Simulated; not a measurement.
What each level of theory costs: C14H8O2, SMILES O=C1c2ccccc2C(=O)c2ccccc12, on 1 × H100

Program: an electronic-structure code. No other job shared the machine, and each run was timed once from launch to exit. Hardware: a node with eight NVIDIA H100 80GB cards and 96 AMD EPYC 7R13 cores; a node with four NVIDIA GB200 cards and 144 Grace (Neoverse V2) cores. System services beside the runs took up to 5 cores. Precision is the program's default, which works at lower precision where that pays. Card memory is the largest of readings taken every 0.4 s, so short peaks can be missed, and it isn't given for runs under 3 s. The program fits or factors the two-electron integrals of a Gaussian basis by default.

The first rung is HF.

Commands are shown without the flags for output files and display.

```
atoms           : 24
electrons       : 108
basis           : cc-pvtz
basis functions : 592
```

Input:

```yaml
crystal:
  periodic: [false, false, false]
  atoms:
    - { symbol: O, position_ang: [0.0500, 2.6500, -0.3500] }
    - { symbol: C, position_ang: [0.0300, 1.4300, -0.1800] }
    - { symbol: C, position_ang: [1.2800, 0.6700, -0.0300] }
    # ... 20 more atoms, left out here ...
    - { symbol: H, position_ang: [-2.4500, 2.4900, -0.4200] }
basis:
  gaussian: { orbitals: cc-pvtz }
hamiltonian: { xc: hf }
```

Command for every rung:

```bash
dft run input.yaml --backend cuda --devices 1
```

Lines that stand in the other rungs' inputs in place of, or beside, those above:

```yaml
# PBE
hamiltonian: { xc: pbe }
# r2SCAN
hamiltonian: { xc: r2scan }
# PBE0
hamiltonian: { xc: pbe0 }
# wB97M-V
hamiltonian: { xc: { name: wB97M-V } }
# MP2
correlation: { method: mp2 }
# (no hamiltonian line)
# RPA on PBE0
hamiltonian: { xc: pbe0 }
correlation: { method: rpa }
# CCSD(T)
correlation: { method: ccsd_t }
# (no hamiltonian line)
```

```
      level  wall time  against HF  SCF iterations  threads  host memory (GiB)  fullest card (GiB)
         HF      2.7 s         1.0              15       96                1.2                    
        PBE      2.8 s         1.0              24       96                1.2                    
       PBE0      3.1 s         1.1              20       96                1.2                 8.6
     r2SCAN      3.2 s         1.2              24       96                1.2                 8.3
        MP2      3.8 s         1.4              25       96                1.2                 8.1
    wB97M-V      4.1 s         1.5              20       96                1.4                  11
RPA on PBE0      4.8 s         1.8              24       96                3.7                  11
```

SCF iterations count the mean-field evaluations of all starts and steps, without the stability tests. Correlated methods freeze the cores.

The first rung takes only 2.7 s, much of it start-up, so small differences can be noise and the ratios understate what the dearer levels cost on larger molecules.

The same inputs on other machines (1 × GB200: dft run input.yaml --backend cuda --devices 1):

```
      level  1 × GB200
    CCSD(T)       42 s
         HF      2.3 s
        MP2      3.5 s
        PBE      3.4 s
       PBE0      3.1 s
RPA on PBE0      4.7 s
     r2SCAN      3.5 s
    wB97M-V      4.4 s
```

Question: How long does CCSD(T) take on 1 × H100?

Answer: 93 s, 34 times the first rung; peak host memory 5.9 GiB, 77 GiB on the fullest card.
